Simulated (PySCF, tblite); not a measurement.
# C6H13BO: geometry, infrared bands and NMR shifts

Wanted: the infrared bands and NMR shifts of C6H13BO (`COC[C@H]1BCCC1`), by calculation.

Programs: tblite 0.8.0 and PySCF 2.14.0, with density-fitted response routines of our own. Each step states its level of theory. These are calculated values for one molecule in the gas phase, unless marked as measured. Atoms are numbered from 0 throughout.

**1. Starting geometry**

21 atoms, charge 0, multiplicity 1; geometry from: force field or distance geometry start.

Bonds of the start (Å): C0–O1 1.41, O1–C2 1.38, C2–C3 1.51, C3–B4 1.62, B4–C5 1.60, C5–C6 1.52, C6–C7 1.53, C7–C3 1.49, C0–H8 1.09, C0–H9 1.09, C0–H10 1.11, C2–H11 1.10, C2–H12 1.11, C3–H13 1.12, B4–H14 1.18, C5–H15 1.12, C5–H16 1.10, C6–H17 1.11, C6–H18 1.09, C7–H19 1.10, C7–H20 1.10.

**2. Geometry optimisation with GFN2-xTB**

Job settings and geometry (Å):

```
{"job": {"kind": "relax", "xc": "GFN2-xTB", "basis": "xTB"}, "charge": 0, "multiplicity": 1}
C      3.181000     0.444600     0.298600
O      1.777700     0.509700     0.409400
C      1.272600    -0.525900    -0.358300
C     -0.237100    -0.562500    -0.327400
B     -0.778700    -0.803000     1.183800
C     -2.314600    -0.390100     1.037400
C     -2.362100     0.484400    -0.204400
C     -0.921900     0.719400    -0.648500
H      3.424800     0.579500    -0.759600
H      3.547000    -0.507000     0.680200
H      3.613300     1.270400     0.902800
H      1.558100    -0.377500    -1.415200
H      1.619500    -1.486800     0.071900
H     -0.577400    -1.393100    -0.992600
H     -0.137400    -0.742300     2.171400
H     -2.948700    -1.285600     0.836600
H     -2.616600     0.144400     1.954100
H     -2.737000     1.463300     0.153400
H     -2.976300     0.046300    -0.991000
H     -0.921500     0.859600    -1.737400
H     -0.473700     1.569200    -0.111000
```

Launch:

```console
$ OMP_NUM_THREADS=1 python probes_run.py task.json out
```

The driver reads the jobs from task.json and runs them one after another.

The log of the run:

```text
step      E/eV     max force
  0    -672.91660    2.553
  1    -673.13210    0.820
  2    -673.22072    0.721
  3    -673.29116    0.734
  4    -673.33399    0.633
  5    -673.37176    0.409
  6    -673.39843    0.346
  7    -673.41903    0.362
  8    -673.43372    0.322
  9    -673.44493    0.274
 10    -673.45505    0.247
 11    -673.46653    0.313
 12    -673.48031    0.320
 13    -673.49374    0.274
 14    -673.50234    0.206
 15    -673.50766    0.210
 16    -673.51263    0.201
 17    -673.51722    0.158
 18    -673.52147    0.161
 19    -673.52564    0.152
 20    -673.53029    0.224
 21    -673.53574    0.230
 22    -673.54149    0.190
 23    -673.54631    0.160
 24    -673.55015    0.148
 25    -673.55404    0.184
 26    -673.55865    0.175
 27    -673.56416    0.223
 28    -673.57016    0.186
 29    -673.57580    0.172
 30    -673.58061    0.175
 31    -673.58513    0.203
 32    -673.59002    0.176
 33    -673.59446    0.302
 34    -673.60024    0.189
 35    -673.60617    0.213
 36    -673.61005    0.179
 37    -673.61414    0.133
 38    -673.61849    0.177
 39    -673.62236    0.168
 40    -673.62569    0.167
 41    -673.62971    0.137
 42    -673.63454    0.145
 43    -673.63923    0.184
 44    -673.64256    0.193
 45    -673.64583    0.161
 46    -673.64864    0.139
 47    -673.65161    0.118
 48    -673.65419    0.116
 49    -673.65663    0.110
 50    -673.65904    0.091
 51    -673.66044    0.089
 52    -673.66149    0.071
 53    -673.66280    0.109
 54    -673.66438    0.091
 55    -673.66603    0.109
 56    -673.66751    0.100
 57    -673.66882    0.082
 58    -673.67018    0.079
 59    -673.67148    0.079
 60    -673.67226    0.051
 61    -673.67273    0.044
 62    -673.67314    0.037
 63    -673.67355    0.043
 64    -673.67390    0.041
 65    -673.67422    0.042
 66    -673.67456    0.043
 67    -673.67496    0.040
 68    -673.67538    0.048
 69    -673.67579    0.048
 70    -673.67620    0.054
 71    -673.67668    0.057
 72    -673.67719    0.052
 73    -673.67764    0.050
 74    -673.67801    0.046
 75    -673.67836    0.052
 76    -673.67874    0.051
 77    -673.67913    0.041
 78    -673.67946    0.051
 79    -673.67975    0.054
 80    -673.68004    0.052
 81    -673.68039    0.044
 82    -673.68083    0.046
 83    -673.68130    0.051
 84    -673.68169    0.042
 85    -673.68201    0.037
 86    -673.68233    0.044
 87    -673.68270    0.050
 88    -673.68312    0.048
 89    -673.68349    0.046
 90    -673.68368    0.038
 91    -673.68383    0.032
 92    -673.68401    0.032
 93    -673.68417    0.025
 94    -673.68430    0.027
 95    -673.68441    0.026
 96    -673.68451    0.021
 97    -673.68459    0.020
 98    -673.68464    0.012
 99    -673.68466    0.012
100    -673.68468    0.011
101    -673.68471    0.011
102    -673.68473    0.010
103    -673.68474    0.009
```

Step by step: (not every step is listed)

```
step  energy from step 0 (eV)  largest force (eV/Å)
   0                   0.0000                2.5532
   1                  -0.2155                0.8204
   2                  -0.3041                0.7209
   3                  -0.3746                0.7339
   4                  -0.4174                0.6328
   5                  -0.4552                0.4088
   6                  -0.4818                0.3462
   7                  -0.5024                0.3624
   8                  -0.5171                0.3218
  17                  -0.6006                0.1580
  26                  -0.6420                0.1753
  35                  -0.6896                0.2134
  44                  -0.7260                0.1927
  53                  -0.7462                0.1087
  62                  -0.7565                0.0375
  71                  -0.7601                0.0571
  80                  -0.7634                0.0519
  89                  -0.7669                0.0458
  98                  -0.7680                0.0117
  99                  -0.7681                0.0122
 100                  -0.7681                0.0114
 101                  -0.7681                0.0110
 102                  -0.7681                0.0102
 103                  -0.7681                0.0091
```

Close pairs (by a distance rule), those that changed most:

```
  bond  before (Å)  after (Å)  change (Å)
 C3–C7       1.488      1.541      +0.053
 C3–B4       1.623      1.585      -0.038
 O1–C2       1.385      1.412      +0.028
 B4–C5       1.597      1.570      -0.027
C5–H15       1.115      1.090      -0.025
C0–H10       1.111      1.088      -0.022
C3–H13       1.117      1.098      -0.019
 C5–C6       1.520      1.537      +0.018
```

The next job starts from the end point, and lists it.

**3. Vibrational analysis with GFN2-xTB**

Job settings and geometry (Å):

```
{"job": {"kind": "ir", "xc": "GFN2-xTB", "basis": "xTB"}, "charge": 0, "multiplicity": 1}
C      3.073949     0.598924     0.479278
O      1.690491     0.383939     0.490799
C      1.272422    -0.581213    -0.451743
C     -0.248857    -0.709498    -0.383850
B     -0.873738    -1.045191     1.034067
C     -2.123393    -0.110649     1.204279
C     -2.355868     0.504397    -0.185354
C     -0.966840     0.583577    -0.816480
H      3.415304     0.952503    -0.503079
H      3.624223    -0.317897     0.728672
H      3.280418     1.360188     1.229172
H      1.594548    -0.272532    -1.461328
H      1.745121    -1.551102    -0.226520
H     -0.528840    -1.514601    -1.076156
H     -0.481060    -1.842797     1.788858
H     -3.030587    -0.552947     1.616995
H     -1.834962     0.684402     1.899721
H     -2.841766     1.479691    -0.141057
H     -2.989217    -0.162291    -0.774990
H     -1.008752     0.700480    -1.900191
H     -0.421515     1.429561    -0.396860
```

The log of the run:

```text
mode    cm-1     km/mol
  1      66.4      1.20
  2      77.5      3.07
  3      98.5      4.88
  4     197.6      1.01
  5     219.0      2.24
  6     230.9      2.57
  7     301.9      1.08
  8     334.6      0.68
  9     466.9      0.09
 10     506.3      0.42
 11     595.5     10.30
 12     628.9     14.67
 13     770.7     64.42
 14     819.9     26.08
 15     858.8      5.18
 16     879.8      9.15
 17     928.2      7.34
 18     933.8     13.02
 19     953.8     52.29
 20     987.0      4.42
 21    1024.5     21.84
 22    1072.1     58.38
 23    1081.7     19.45
 24    1098.0     47.04
 25    1126.9     26.67
 26    1131.6     26.62
 27    1146.1     16.09
 28    1156.7     25.78
 29    1179.1      5.37
 30    1194.7     15.69
 31    1226.3     20.16
 32    1248.8     30.87
 33    1263.8      4.12
 34    1274.8      3.27
 35    1318.1      8.39
 36    1323.0      0.23
 37    1348.2     16.22
 38    1408.8      1.39
 39    1443.8     13.99
 40    1471.2      4.21
 41    1486.5      0.94
 42    1489.7      5.54
 43    1496.7      0.53
 44    1503.5      0.06
 45    2678.0    127.97
 46    2810.0     89.38
 47    2852.0     65.48
 48    2880.1     63.46
 49    2893.2     43.60
 50    2907.3     72.53
 51    2938.9     11.69
 52    2965.7     38.03
 53    2981.1     69.06
 54    2988.1     63.19
 55    2995.4     59.88
 56    3002.4     49.20
 57    3025.0     22.24
```

Hardware: 1 thread of Arm Neoverse V1, shared host.

Which atoms move in the most intense modes:

```
cm⁻¹  km/mol                         atoms
 771    64.4    B4 23 %, H14 18 %, C5 16 %
2678   128.0                      H14 92 %
2810    89.4            H11 68 %, H12 24 %
2852    65.5            H12 69 %, H11 26 %
2880    63.5              H8 53 %, H9 38 %
2907    72.5              H9 55 %, H8 40 %
2981    69.1            H19 74 %, H17 14 %
2988    63.2  H17 50 %, H15 23 %, H18 12 %
```

**4. NMR shieldings: PBE0/pcSseg-1**

The job, as its differences from that of step 3:

```diff
@@ -1,2 +1,2 @@
-{"job": {"kind": "ir", "xc": "GFN2-xTB", "basis": "xTB"}, "charge": 0, "multiplicity": 1}
+{"job": {"kind": "nmr", "xc": "PBE0", "basis": "pcSseg-1"}, "charge": 0, "multiplicity": 1}
 C      3.073949     0.598924     0.479278
```

Method: GIAO PBE0/pcSseg-1 NMR shielding, non-relativistic, gas phase.

The log of the run:

```text
coarse grid: 16752 points
cycle   1  E = -335.9186408175  dE =  8.763e-01  |g| = 6.341e-01  |ddm| = 3.877e+00
cycle   2  E = -335.8389218827  dE =  7.972e-02  |g| = 9.077e-01  |ddm| = 1.438e+00
cycle   3  E = -336.0070004203  dE = -1.681e-01  |g| = 8.517e-02  |ddm| = 9.374e-01
cycle   4  E = -336.0080253589  dE = -1.025e-03  |g| = 4.070e-02  |ddm| = 8.588e-02
cycle   5  E = -336.0083845730  dE = -3.592e-04  |g| = 7.001e-03  |ddm| = 3.828e-02
cycle   6  E = -336.0083945780  dE = -1.000e-05  |g| = 1.795e-03  |ddm| = 7.768e-03
cycle   7  E = -336.0083953264  dE = -7.484e-07  |g| = 3.342e-04  |ddm| = 1.740e-03
final grid: 159504 points
cycle   8  E = -336.0662926479  dE = -4.813e-05  |g| = 1.239e-02  |ddm| = 3.437e-02
cycle   9  E = -336.0662707613  dE =  2.189e-05  |g| = 1.648e-02  |ddm| = 2.100e-02
cycle  10  E = -336.0663259560  dE = -5.519e-05  |g| = 1.478e-03  |ddm| = 1.202e-02
cycle  11  E = -336.0663264141  dE = -4.581e-07  |g| = 2.093e-04  |ddm| = 1.557e-03
cycle  12  E = -336.0663264217  dE = -7.645e-09  |g| = 8.027e-05  |ddm| = 2.470e-04
cycle  13  E = -336.0663264231  dE = -1.365e-09  |g| = 2.357e-05  |ddm| = 8.385e-05
cycle  14  E = -336.0663264232  dE = -1.347e-10  |g| = 2.499e-06  |ddm| = 2.247e-05
converged SCF energy = -336.0663264232

GIAO shielding tensors (ppm)
atom      isotropic    diamagn.    paramagn.     s11        s22        s33       span
  0 C      125.396     241.118    -115.721     93.885     97.999    184.304     90.420
  1 O      305.328     401.262     -95.934    266.797    312.527    336.660     69.863
  2 C      107.962     245.144    -137.182     78.421     94.588    150.877     72.456
  3 C      136.474     251.648    -115.174    118.580    138.176    152.666     34.086
  4 B        4.601     189.219    -184.617    -70.752    -26.747    111.303    182.055
  5 C      152.024     255.075    -103.051    137.850    150.245    167.975     30.125
  6 C      156.239     249.395     -93.156    131.085    163.677    173.955     42.870
  7 C      153.512     248.687     -95.175    120.622    164.232    175.681     55.058
  8 H       28.459      27.996       0.463     24.450     26.299     34.626     10.177
  9 H       28.330      27.457       0.873     24.354     26.031     34.605     10.252
 10 H       27.903      28.056      -0.153     23.803     25.322     34.584     10.781
 11 H       28.134      31.879      -3.746     24.448     28.309     31.644      7.196
 12 H       27.544      31.229      -3.685     24.324     27.014     31.292      6.968
 13 H       30.434      32.085      -1.652     24.901     30.127     36.273     11.371
 14 H       23.412      30.405      -6.993     16.974     25.325     27.936     10.962
 15 H       29.806      29.414       0.392     24.799     28.411     36.209     11.410
 16 H       30.705      31.162      -0.457     26.067     28.862     37.184     11.117
 17 H       29.549      30.147      -0.599     24.749     27.644     36.253     11.504
 18 H       30.233      30.977      -0.745     25.281     28.787     36.631     11.350
 19 H       29.788      32.046      -2.258     25.009     28.550     35.807     10.798
 20 H       29.749      33.048      -3.299     24.381     30.652     34.214      9.834
```

Run time: 33 s. Hardware: 1 thread of Arm Neoverse V1, shared host; peak memory 0.9 GiB.

The references, computed at this level on geometries of the same kind, shield at (ppm): 1H TMS 31.72, 13C TMS 186.9, 17O H2O 336.1, 11B BF3·OEt2 100.1. Their shielding less the atom's gives the shift. The references are single molecules in the gas phase, so shifts against H2O, NH3, PH3, H3PO4 or CFCl3 are not on the usual liquid scales and can be off by tens of ppm. Atoms listed in one row are averaged.

```
      atoms                                              environment  σ (ppm)  δ (ppm)  δ scaled to CDCl3
         C2                                      sp3 CH2 bonded to O    108.0     79.0               75.2
         C0                                methyl carbon bonded to O    125.4     61.5               58.1
         C3                                       sp3 CH bonded to B    136.5     50.5               47.3
         C5                                      sp3 CH2 bonded to B    152.0     34.9               32.1
         C7                                        sp3 CH2 in a ring    153.5     33.4               30.7
         C6                                        sp3 CH2 in a ring    156.2     30.7               28.0
        H14  hydrogen on a boron bonded to 2 C, in a 5-membered ring    23.41     8.31                  –
        H12                       hydrogen on an sp3 CH2 bonded to O    27.54     4.17               4.04
        H11                       hydrogen on an sp3 CH2 bonded to O    28.13     3.58               3.48
H8, H9, H10                  hydrogen on a methyl carbon bonded to O    28.23     3.49               3.39
        H17                         hydrogen on an sp3 CH2 in a ring    29.55     2.17               2.15
        H20                         hydrogen on an sp3 CH2 in a ring    29.75     1.97               1.96
        H19                         hydrogen on an sp3 CH2 in a ring    29.79     1.93               1.92
        H15                       hydrogen on an sp3 CH2 bonded to B    29.81     1.91               1.91
        H18                         hydrogen on an sp3 CH2 in a ring    30.23     1.48               1.50
        H13                        hydrogen on an sp3 CH bonded to B    30.43     1.28               1.32
        H16                       hydrogen on an sp3 CH2 bonded to B    30.70     1.01               1.06
         O1                                             ether oxygen    305.3     30.8                  –
         B4             boron bonded to 2 C, H, in a 5-membered ring      4.6     95.5                  –
```

The scaled column applies a straight-line fit of computed shieldings to shifts measured in CDCl3 (root-mean-square error 0.16 ppm for H, 1.9 ppm for C).

Charges from the same density, by scheme (e):

```
atoms  Mulliken    IAO  Hirshfeld  ESP fit
   C0     -0.02  -0.20      -0.04    -0.24
   O1     -0.53  -0.39      -0.13    -0.19
   C2      0.11  -0.03       0.00    -0.21
   C3     -0.53  -0.25      -0.10     0.15
   B4      0.48   0.20       0.18     0.19
   C5     -0.49  -0.41      -0.14    -0.24
   C6     -0.20  -0.25      -0.07     0.00
   C7     -0.17  -0.26      -0.08    -0.08
```

Mayer bond orders: C0–O1 0.94, O1–C2 0.91, C2–C3 1.06, C3–B4 0.91, B4–C5 0.98, C5–C6 1.05, C6–C7 1.04, C7–C3 1.01.

Ring of atoms C3, B4, C5, C6, C7: NICS(0) 0.4, NICS(1) -3.2, NICS(1)zz -3.0 ppm (means of both faces).

**5. Outcome**

| quantity | value |
| --- | --- |
| strongest single infrared mode (GFN2-xTB) | 2678 cm⁻¹, 128 km/mol |
| zero-point energy (GFN2-xTB) | 113.3 kcal/mol |
| 13C shifts against TMS (PBE0/pcSseg-1) | 79.0, 61.5, 50.5, 34.9, 33.4, 30.7 ppm |
| 1H shifts against TMS (PBE0/pcSseg-1, means over atoms taken as alike) | 8.31, 4.17, 3.58, 3.49, 2.17, 1.97, 1.93, 1.91, 1.48, 1.28, 1.01 ppm |
| 17O shifts against H2O (PBE0/pcSseg-1) | 30.8 ppm |
| 11B shifts against BF3·OEt2 (PBE0/pcSseg-1) | 95.5 ppm |

What this shows: The optimisation took 103 steps and gained 0.768 eV; among the close pairs (by a distance rule), C3–C7 changed most, from 1.488 to 1.541 Å. All 57 modes are real, so the xTB geometry is a minimum. The strongest single mode, at 2678 cm⁻¹, moves mainly H14. GFN2-xTB is a fitted tight-binding method: band positions and strengths are rough. Its intensities can rank the bands wrongly. At PBE0/pcSseg-1: The widest tensor belongs to B4: span 182 ppm, with a paramagnetic part of -185 ppm.
